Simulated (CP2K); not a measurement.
**CH4INSi (SMILES [H]/N=C(\[SiH3])I) at PM6**

Aim: the vertical electron affinity of CH4INSi at PM6, from 2 runs. 

The results are computed with CP2K 2026.2.

6 further runs of the same task are left out: 2 that didn't finish, 4 set aside as unsound or not needed.

### 1 The system as given

CH4INSi: 8 atoms, total charge 0, spin state singlet. SMILES: `[H]/N=C(\[SiH3])I`. The shape is that of a GFN2-xTB optimisation.

Bond lengths: N1–C2 1.245 Å, C2–Si3 1.910 Å, C2–I4 2.155 Å, N1–H5 1.015 Å, Si3–H6 1.458 Å, Si3–H7 1.458 Å, Si3–H8 1.464 Å. Angles: N1–C2–Si3 132.7°, N1–C2–I4 114.7°, Si3–C2–I4 112.6°, C2–N1–H5 116.7°, C2–Si3–H6 106.0°, C2–Si3–H7 105.9°, C2–Si3–H8 106.3°, H6–Si3–H7 113.1°, H6–Si3–H8 112.4°, H7–Si3–H8 112.4°.

### 2 Energy and gradient at PM6

Contents of molecule.xyz:

```xyz
8

N     -0.444340     1.566650    -0.916030
C     -0.494860     0.370920    -0.572060
Si     0.510530    -0.660410     0.681740
I     -2.006590    -0.791260    -1.575280
H      0.258720     2.141630    -0.463000
H      1.142040    -1.725140    -0.088690
H     -0.453360    -1.155320     1.657370
H      1.487860     0.252930     1.275930
```

Contents of qs.inp:

```
&GLOBAL
    PROJECT_NAME qs
    RUN_TYPE ENERGY_FORCE
    PRINT_LEVEL MEDIUM
&END GLOBAL

&FORCE_EVAL
    METHOD QS
    &DFT
        &QS
            METHOD PM6
            EPS_DEFAULT 1.0E-10
            &SE
                &COULOMB
                    CUTOFF [angstrom] 50
                    RC_RANGE [angstrom] 0
                &END COULOMB
                &EXCHANGE
                    CUTOFF [angstrom] 50
                    RC_RANGE [angstrom] 0
                &END EXCHANGE
            &END SE
        &END QS
        &POISSON
            PERIODIC NONE
            POISSON_SOLVER ANALYTIC
        &END POISSON
        &SCF
            SCF_GUESS ATOMIC
            EPS_SCF 1.0E-07
            MAX_SCF 50
            &OT
                MINIMIZER DIIS
                PRECONDITIONER FULL_ALL
            &END OT
            &OUTER_SCF
                EPS_SCF 1.0E-07
                MAX_SCF 5
            &END OUTER_SCF
        &END SCF
        &PRINT
            &MOMENTS
                PERIODIC F
                REFERENCE COM
                MAX_MOMENT 1
            &END MOMENTS
            &MO_CUBES
                NLUMO 3
                NHOMO -1
                WRITE_CUBE F
            &END MO_CUBES
            &HIRSHFELD OFF
            &END HIRSHFELD
        &END PRINT
    &END DFT
    &SUBSYS
        &CELL
            ABC 13.5 13.9 13.2
            PERIODIC NONE
        &END CELL
        &TOPOLOGY
            COORD_FILE_NAME molecule.xyz
            COORD_FILE_FORMAT XYZ
            &CENTER_COORDINATES
            &END CENTER_COORDINATES
        &END TOPOLOGY
    &END SUBSYS
    &PRINT
        &FORCES ON
        &END FORCES
    &END PRINT
&END FORCE_EVAL
```

Run with:

```console
$ OMP_NUM_THREADS=1 cp2k.psmp qs.inp > qs.out
```

The log of the run:

```text
CP2K| version string:                                       CP2K version 2026.2
[...]
 GLOBAL| Method name                                                        CP2K
[...]
 GLOBAL| Run type                                                   ENERGY_FORCE
[...]
                             - Atoms:                                          8
[...]
                             - Spherical basis functions:                     30
[...]
 Number of electrons:                                                         24
[...]
     1 OT DIIS     0.15E+00    0.0     0.26090214       -21.2758754406 -2.13E+01
[...]
     9 OT DIIS     0.15E+00    0.0     0.00000005       -24.8790389923 -1.50E-12
  *** SCF run converged in     9 steps ***
  Core-core repulsion energy [eV]:                           1181.96660104361604
  Core Hamiltonian energy [eV]:                             -1072.88962893016105
  Two-electron integral energy [eV]:                        -1572.14010422876322
  Electronic energy [eV]:                                   -1858.95968104454278
  Total energy [eV]:                                         -676.99308000092662
  Atomic reference energy [eV]:                               678.85267574375848
  Heat of formation [kcal/mol]:                                42.88329997320557
[...]
 SE_DIPOLE| Moment [Debye]         -2.75978811       0.22798766      -2.59256489
 SE_DIPOLE| Derivative [a.u.]       0.00000000       0.00000000       0.00000000
 *** WARNING in qs_scf_post_se.F:140 :: Printing of MO cube files not ***
 *** implemented for Semi-Empirical method.                           ***
 ENERGY| Total FORCE_EVAL ( QS ) energy [hartree]            -24.879038992271525
 FORCES| Atomic forces [hartree/bohr]
 FORCES|   Atom     x               y               z               |f|
 FORCES|      1  7.05214929E-03  2.78842077E-02 -2.70691816E-03   2.88892585E-02
 FORCES|      2  1.26787820E-04 -2.63383035E-02  8.63190512E-03   2.77170001E-02
 FORCES|      3 -9.62743935E-03 -2.37867353E-03 -8.02184610E-03   1.27552221E-02
 FORCES|      4 -4.96851832E-03 -8.73427175E-03 -1.65839232E-03   1.01844952E-02
 FORCES|      5  1.41097505E-03  1.54466610E-02 -3.69076372E-03   1.59440247E-02
 FORCES|      6  5.25572613E-03 -6.12993538E-03 -2.36629775E-03   8.41416246E-03
 FORCES|      7 -3.35977163E-03 -3.05853104E-03  7.11838265E-03   8.44476460E-03
 FORCES|      8  4.11009101E-03  3.30884649E-03  2.69393028E-03   5.92440491E-03
 FORCES| Sum     5.10008702E-16  7.91033905E-16 -4.02455846E-16
 FORCES| Total atomic force                                       1.02362797E-15
[...]
```

Wall time 0.74 s (1 thread of Arm Neoverse V1, shared host).

### 3 The doublet anion at the same level

molecule.xyz is that of step 2.

Contents of run.inp:

```
&GLOBAL
  PROJECT_NAME run
  RUN_TYPE ENERGY_FORCE
  PRINT_LEVEL MEDIUM
&END

&FORCE_EVAL
  METHOD Quickstep
  &DFT
    CHARGE -1
    MULTIPLICITY 2
    SPIN_POLARIZED T
    # Quickstep
    &QS
      METHOD PM6
      EPS_DEFAULT 1.0E-10
      &SE
        &COULOMB
          CUTOFF [angstrom] 50
          RC_RANGE [angstrom] 0
        &END
        &EXCHANGE
          CUTOFF [angstrom] 50
          RC_RANGE [angstrom] 0
        &END
      &END
    &END
    &POISSON
      PERIODIC NONE
      POISSON_SOLVER ANALYTIC
    &END
    &SCF
      SCF_GUESS ATOMIC
      EPS_SCF 1.0E-07
      MAX_SCF 150
      &DIAGONALIZATION
        ALGORITHM STANDARD
      &END
      &MIXING
        METHOD DIRECT_P_MIXING
        ALPHA 0.4
      &END
    &END
    &PRINT
      &MOMENTS
        PERIODIC F
        REFERENCE COM
        MAX_MOMENT 1
      &END
      &MO ON
        ENERGIES T
        OCCUPATION_NUMBERS T
        NDIGITS 6
        &EACH
          QS_SCF 0
        &END
        ADD_LAST NUMERIC
      &END
      &HIRSHFELD OFF
      &END
    &END
  &END
  # atoms, cell and kinds
  &SUBSYS
    # vacuum box
    &CELL
      ABC [angstrom] 13.5 13.9 13.2
      PERIODIC NONE
    &END
    &TOPOLOGY
      COORD_FILE_NAME molecule.xyz
      COORD_FILE_FORMAT XYZ
      &CENTER_COORDINATES
      &END
    &END
  &END
  &PRINT
    &FORCES ON
    &END
  &END
&END
```

Run with:

```console
$ OMP_NUM_THREADS=1 cp2k.psmp -i run.inp > run.out 2>&1
```

The log of the run:

```text
CP2K| version string:                                       CP2K version 2026.2
[...]
 GLOBAL| Method name                                                        CP2K
[...]
 GLOBAL| Run type                                                   ENERGY_FORCE
[...]
                             - Atoms:                                          8
[...]
                             - Spherical basis functions:                     30
[...]
 Number of electrons:                                                         13
[...]
     1 P_Mix/Diag. 0.40E+00    0.0     0.32132034       -19.6387778354 -1.96E+01
[...]
    47 DIIS/Diag.  0.73E-07    0.0     0.00000010       -24.9393241015 -6.04E-14
  *** SCF run converged in    47 steps ***
  Core-core repulsion energy [eV]:                           1181.96660104361604
  Core Hamiltonian energy [eV]:                             -1109.05413396055951
  Two-electron integral energy [eV]:                        -1503.09197666390605
  Electronic energy [eV]:                                   -1860.60012229251242
  Total energy [eV]:                                         -678.63352124889650
  Atomic reference energy [eV]:                               678.85267574375848
  Heat of formation [kcal/mol]:                                 5.05382311175558
[...]
 SE_DIPOLE| Moment [Debye]         -0.58812844       2.09794221      -1.21669068
 SE_DIPOLE| Derivative [a.u.]       0.00000000       0.00000000       0.00000000
 ENERGY| Total FORCE_EVAL ( QS ) energy [hartree]            -24.939324101496915
 FORCES| Atomic forces [hartree/bohr]
 FORCES|   Atom     x               y               z               |f|
 FORCES|      1  2.26812160E-03  3.95182477E-02 -1.08160554E-02   4.10344164E-02
 FORCES|      2  1.70843290E-02 -3.04991118E-02  2.55095411E-02   4.32759379E-02
 FORCES|      3 -2.67776724E-02  1.89881747E-02 -3.06659168E-02   4.49220767E-02
 FORCES|      4 -1.38452789E-02 -1.74728881E-02 -6.94810912E-03   2.33510126E-02
 FORCES|      5  3.34189447E-03  8.08222416E-03  4.26198138E-04   8.75626923E-03
 FORCES|      6  9.28277793E-03 -1.04872519E-02  8.25701745E-04   1.40297613E-02
 FORCES|      7 -1.13282577E-03 -6.77296924E-03  1.22753016E-02   1.40655407E-02
 FORCES|      8  9.77865414E-03 -1.35642550E-03  9.39333884E-03   1.36270606E-02
 FORCES| Sum     3.46944695E-17  2.63677968E-16 -1.83880688E-16
 FORCES| Total atomic force                                       3.23329375E-16
[...]
```

It took 0.36 s on 1 thread of Arm Neoverse V1, shared host.

### 4 Outcome

Level: PM6.

| quantity | value |
| --- | --- |
| singlet CH4INSi: total energy | -24.87904 Eh |
| singlet CH4INSi: dipole moment | 3.79 D |
| singlet CH4INSi: heat of formation at this unrelaxed shape | 42.9 kcal/mol |
| singlet CH4INSi: largest force on an atom | 1.486 eV/Å |
| doublet anion: total energy | -24.93932 Eh |
| doublet anion: HOMO energy (highest over α and β) | -2.26 eV |
| doublet anion: heat of formation at this unrelaxed shape | 5.1 kcal/mol |
| doublet anion: largest force on an atom | 2.310 eV/Å |
| vertical electron affinity (to the doublet anion) | 1.640 eV |

In words: At fixed nuclei the extra electron is bound by 1.64 eV (38 kcal/mol). The largest force (singlet CH4INSi) is 1.49 eV/Å: the shape isn't a stationary point for this species at this level. A minimal valence basis can't be trusted even for the sign of an electron affinity.
